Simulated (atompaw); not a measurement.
**A PAW (atompaw) potential for As, from input to tests**

Aim: build the potential from the settings below, then test how well it stands in for the atom: scattering, ghost states and the plane-wave cutoff that it needs.

Program: atompaw 4.2.0.5. Reference atom: PBE, scalar-relativistic, spherical and spin-unpolarised. All values are calculated.

3 further runs of the same task are left out: 1 that didn't finish, 2 set aside as unsound or not needed.

**1. Settings**

The settings as typed:

```json
{"element": "arsenic (As, Z = 33)", "type": "PAW", "frozen core": "[Ar]", "valence charge": "15", "reference configuration": "3d10 4s2 4p1.5 (charge +1.5)", "partial waves": "4s (bound): rc 2.35 bohr; 4s channel at 2.65 Ry: rc 2.35 bohr; 4p (bound): rc 2.35 bohr; 4p channel at -0.9 Ry: rc 2.35 bohr; 3d (bound): rc 0.90 bohr; 3d channel at -3.4 Ry: rc 0.90 bohr", "local potential": "ultrasoft scheme with l = 3 at 0 Ry, radius 2.20 bohr", "core correction": "smooth core density matched at 1.55 bohr", "augmentation charge": "sinc compensation charge, radius 2.00 bohr; PAW radius 2.35 bohr; waves and projectors: custom rrkj gramschmidtortho"}
```

**2. The generation run**

The input, As.input:

```
As 33
GGA-PBE scalarrelativistic loggrid 1500 logderivrange -6 5 276
4 4 3 0 0 0
4 1 1.5
0 0 0
c
c
c
v
c
c
v
v
2
2.35 2.00 2.20 1.55
y
2.65
n
y
-0.9
n
y
-3.4
n
custom rrkj gramschmidtortho sinc
3 0 ultrasoft
2.35
2.35
2.35
2.35
0.90
0.90
PWSCFOUT
UPFDX 0.0125d0 UPFXMIN -7.d0 UPFZMESH 33.d0
END
```

Launch:

```console
$ atompaw < As.input > As.log
```

Output in the file As (summary file):

```text
 Completed calculations for As (AE)

 Exchange-correlation type: GGA, Perdew-Burke-Ernzerhof

 Radial integration grid is logarithmic 
 r0 =   2.5579037E-04 h =   8.4410822E-03   n =      1500 rmax =   8.0000000E+01

 Scalar relativistic calculation

 AEatom converged in  32 iterations
   nz     =  33.00
   delta  =       2.361382636389E-15

 All Electron Orbital energies:         
  n  l      occupancy      energy
  1  0      2.0000000E+00 -8.6251436E+02
  2  0      2.0000000E+00 -1.1040868E+02
  3  0      2.0000000E+00 -1.5116498E+01
  4  0      2.0000000E+00 -2.0780567E+00
  2  1      6.0000000E+00 -9.6951930E+01
  3  1      6.0000000E+00 -1.0954255E+01
  4  1      1.5000000E+00 -1.3141062E+00
  3  2      1.0000000E+01 -4.1138672E+00

 Total energy
   Total                    :    -4520.36788670507758

 ---
 Completed calculations for As (SC)

 Exchange-correlation type: GGA, Perdew-Burke-Ernzerhof

 Radial integration grid is logarithmic 
 r0 =   2.5579037E-04 h =   8.4410822E-03   n =      1500 rmax =   8.0000000E+01

 Scalar relativistic calculation

 SCatom converged in   3 iterations
   nz     =  33.00
   delta  =       3.572146589877E-17

 Valence Electron Orbital energies:         
  n  l      occupancy      energy
   4  0      2.0000000E+00 -2.0780567E+00
   4  1      1.5000000E+00 -1.3141062E+00
   3  2      1.0000000E+01 -4.1138672E+00

 Total energy
   Total                    :    -4520.36788670313035
   Valence                  :     -355.17238744820736

 PAW parameters: 
       lmax =            2
         rc =    2.3678693742213652     
        irc =         1083
   rc_shape =    2.0000037236253863     
    rc_vloc =    2.2132330134256661     
    rc_core =    1.5525204698859403     
   Vloc: Non norm-conserving form with l= 3;e=   0.0000E+00
   Projector type: RRKJ pseudization + Gram-Schmidt ortho.
   Sinc^2 compensation charge shape zeroed at   2.0000E+00

 Number of basis functions     6
 No.   n  nodes  l      Energy         Cp coeff         Occ
  1    4    3    0   -0.2078057E+01  0.1000000E+01  0.2000000E+01
  2  999    4    0    0.2650000E+01  0.1634668E+00  0.0000000E+00
  3    4    2    1   -0.1314106E+01  0.1000000E+01  0.1500000E+01
  4  999    3    1   -0.9000000E+00  0.4528994E-02  0.0000000E+00
  5    3    0    2   -0.4113867E+01  0.1000000E+01  0.1000000E+02
  6  999    1    2   -0.3400000E+01 -0.2370839E-02  0.0000000E+00

 Eigenvalues of overlap operator (in the basis of projectors):
    1        1.14214331E-01
    2        1.73458656E-01
    3        3.61969573E-01
    4        1.83297952E+00
    5        2.33896195E+00
    6        5.72316992E+00

 Orbital leakage outside PAW augmentation regions
   orb  is_core?  %out_of_sphere
   1 0    T           0.00
   2 0    T           0.00
   3 0    T           0.00
   4 0    F          19.50
   2 1    T           0.00
   3 1    T           0.00
   4 1    F          37.76
   3 2    F           0.13

 Summary of PAW energies
   Total valence energy     :   -355.17239681414389
   Smooth energy            :    115.49557006553866
   One center               :   -470.66796687968252
   Smooth kinetic           :    132.83956901408962
   Vloc energy              :     -5.26870052074435
   Smooth exch-corr         :    -17.33255896510406
   One-center xc            :   -149.06911798829947
```

Run time: 4 s. Hardware: 1 thread, shared host.

Partial waves on a coarse radial grid (AE all-electron, PS pseudo):

| r (bohr) | 4p AE | 4p PS | 4s AE | 4s PS |
| --- | --- | --- | --- | --- |
| 0.090 | 0.1922 | 0.0059 | 0.1564 | 0.1088 |
| 0.181 | 0.0873 | 0.0238 | 0.1854 | 0.2172 |
| 0.271 | -0.1336 | 0.0525 | -0.1036 | 0.3210 |
| 0.362 | -0.2840 | 0.0917 | -0.3323 | 0.4211 |
| 0.452 | -0.3254 | 0.1391 | -0.3982 | 0.5138 |
| 0.542 | -0.2833 | 0.1934 | -0.3335 | 0.5990 |
| 0.633 | -0.1891 | 0.2533 | -0.1906 | 0.6764 |
| 0.723 | -0.0711 | 0.3156 | -0.0169 | 0.7436 |
| 0.813 | 0.0541 | 0.3789 | 0.1597 | 0.8008 |
| 0.904 | 0.1771 | 0.4420 | 0.3244 | 0.8482 |
| 0.994 | 0.2892 | 0.5015 | 0.4653 | 0.8845 |
| 1.085 | 0.3897 | 0.5573 | 0.5823 | 0.9108 |
| 1.175 | 0.4753 | 0.6068 | 0.6730 | 0.9267 |
| 1.265 | 0.5471 | 0.6496 | 0.7403 | 0.9332 |
| 1.356 | 0.6062 | 0.6854 | 0.7872 | 0.9310 |
| 1.446 | 0.6524 | 0.7132 | 0.8155 | 0.9209 |
| 1.537 | 0.6876 | 0.7335 | 0.8285 | 0.9037 |
| 1.627 | 0.7122 | 0.7462 | 0.8285 | 0.8807 |
| 1.717 | 0.7279 | 0.7522 | 0.8181 | 0.8529 |
| 1.808 | 0.7356 | 0.7521 | 0.7990 | 0.8210 |
| 1.898 | 0.7362 | 0.7467 | 0.7735 | 0.7864 |
| 1.988 | 0.7309 | 0.7369 | 0.7430 | 0.7499 |
| 2.079 | 0.7204 | 0.7233 | 0.7086 | 0.7117 |
| 2.169 | 0.7059 | 0.7069 | 0.6722 | 0.6732 |
| 2.260 | 0.6877 | 0.6879 | 0.6340 | 0.6341 |
| 2.350 | 0.6671 | 0.6671 | 0.5956 | 0.5956 |

**3. Logarithmic derivatives**

Taken from the files of the generation run. The phase is arctan(r·u′/u) with u = r·R, unwrapped, with energies in Ry. A pole is an energy at which the radial function vanishes at the test radius. The pseudo phase is shifted by a multiple of π to meet the all-electron one at the reference energy. Levels narrower than the energy grid can be missing from the poles. The last column is the largest difference on the grid between −1 and +1 Ry.

```tsv
channel	radius (bohr)	reference (Ry)	poles AE	poles PS	window around the reference with phases within 0.05 rad (Ry)	largest difference near zero (rad)
s	2.37	-2.08	-1.03	-1.04	the whole range	0.004
p	2.37	-1.31	0.27	0.27	below 2.9	0.001
d	2.37	-4.11	-4.08, 2.53	-4.08, 3.21	below -0.4	0.158
```

Phases (rad) along the scan:

| E (Ry) | d AE | d PS | p AE | p PS |
| --- | --- | --- | --- | --- |
| -6.00 | 1.382 | 1.382 | 1.363 | 1.363 |
| -5.52 | 1.371 | 1.371 | 1.350 | 1.349 |
| -5.04 | 1.358 | 1.358 | 1.333 | 1.333 |
| -4.56 | 1.336 | 1.336 | 1.312 | 1.312 |
| -4.08 | -1.648 | -1.648 | 1.284 | 1.283 |
| -3.60 | -1.807 | -1.807 | 1.244 | 1.244 |
| -3.12 | -1.837 | -1.837 | 1.184 | 1.183 |
| -2.64 | -1.870 | -1.870 | 1.078 | 1.078 |
| -2.16 | -1.914 | -1.914 | 0.846 | 0.846 |
| -1.68 | -1.979 | -1.977 | 0.152 | 0.152 |
| -1.20 | -2.086 | -2.080 | -0.911 | -0.911 |
| -0.72 | -2.296 | -2.275 | -1.318 | -1.318 |
| -0.24 | -2.800 | -2.716 | -1.478 | -1.478 |
| 0.24 | -3.710 | -3.552 | -1.567 | -1.567 |
| 0.72 | -4.253 | -4.149 | -1.629 | -1.630 |
| 1.20 | -4.478 | -4.407 | -1.682 | -1.683 |
| 1.68 | -4.595 | -4.536 | -1.734 | -1.738 |
| 2.16 | -4.669 | -4.613 | -1.794 | -1.804 |
| 2.64 | -4.724 | -4.666 | -1.876 | -1.901 |
| 3.12 | -4.770 | -4.706 | -2.006 | -2.083 |
| 3.60 | -4.814 | -4.739 | -2.266 | -2.563 |
| 4.08 | -4.863 | -4.767 | -2.888 | -3.658 |
| 4.56 | -4.923 | -4.795 | -3.767 | -4.254 |

**4. Cutoff and ghost test in a Bessel basis**

This step uses the generator's waves and projectors in a separate script. Basis: spherical Bessel functions vanishing at 20 bohr, q² up to the cutoff; potential fixed at the reference.

All-electron valence levels (Ry): 4s -2.0781, 4p -1.3141, 3d -4.1139. The lowest levels of each channel (Ry) by cutoff; the last column sums, over occupied levels, occupation times the distance from the level at 400 Ry. A positive value at high cutoff is not a bound level.

| cutoff (Ry) | s #1 | p #1 | d #1 | f #1 | Σ f·Δε (mRy) |
| --- | --- | --- | --- | --- | --- |
| 8 | -2.0775 | -1.3044 | -0.5825 | -0.1610 | 35330.3 |
| 15 | -2.0780 | -1.3141 | -0.6625 | -0.1611 | 34514.5 |
| 25 | -2.0781 | -1.3141 | -0.7591 | -0.1611 | 33547.6 |
| 40 | -2.0781 | -1.3141 | -1.4775 | -0.1611 | 26363.8 |
| 55 | -2.0781 | -1.3141 | -2.8058 | -0.1611 | 13080.7 |
| 90 | -2.0781 | -1.3141 | -3.9953 | -0.1611 | 1186.3 |
| 120 | -2.0781 | -1.3141 | -4.1065 | -0.1611 | 74.3 |
| 180 | -2.0781 | -1.3141 | -4.1125 | -0.1611 | 13.9 |
| 200 | -2.0781 | -1.3141 | -4.1133 | -0.1611 | 5.7 |
| 260 | -2.0781 | -1.3141 | -4.1137 | -0.1611 | 1.9 |
| 300 | -2.0781 | -1.3141 | -4.1138 | -0.1611 | 0.9 |
| 400 | -2.0781 | -1.3141 | -4.1139 | -0.1611 | 0.0 |

The sum stays within 10 mRy from 200 Ry and within 1 mRy from 300 Ry. The sum leaves out empty levels, which can need more. Ghost test: no level below the all-electron spectrum of its channel (s, p, d, f tested).

**5. Summary of results**

| quantity | value |
| --- | --- |
| cutoffs for 10 and 1 mRy, occupied levels | 200 Ry and 300 Ry |
| bound ghosts | none found |
| largest phase difference near zero energy, channels read | 0.158 rad |
| lowest eigenvalue of the overlap (Bessel basis) | 0.275 (s) |
| share of valence orbitals outside the PAW sphere | 4s 20 %, 4p 38 %, 3d 0 % |
| UPF file | written |

By its cutoff, 200 Ry for the looser tolerance, it is very hard. The slowest occupied level is 3d: taken alone it needs 200 Ry to come within 1 mRy, against 12 Ry for 4p. No bound ghost shows below the valence levels. Of the channels read, d scatters worst near zero energy, by up to 0.16 rad.
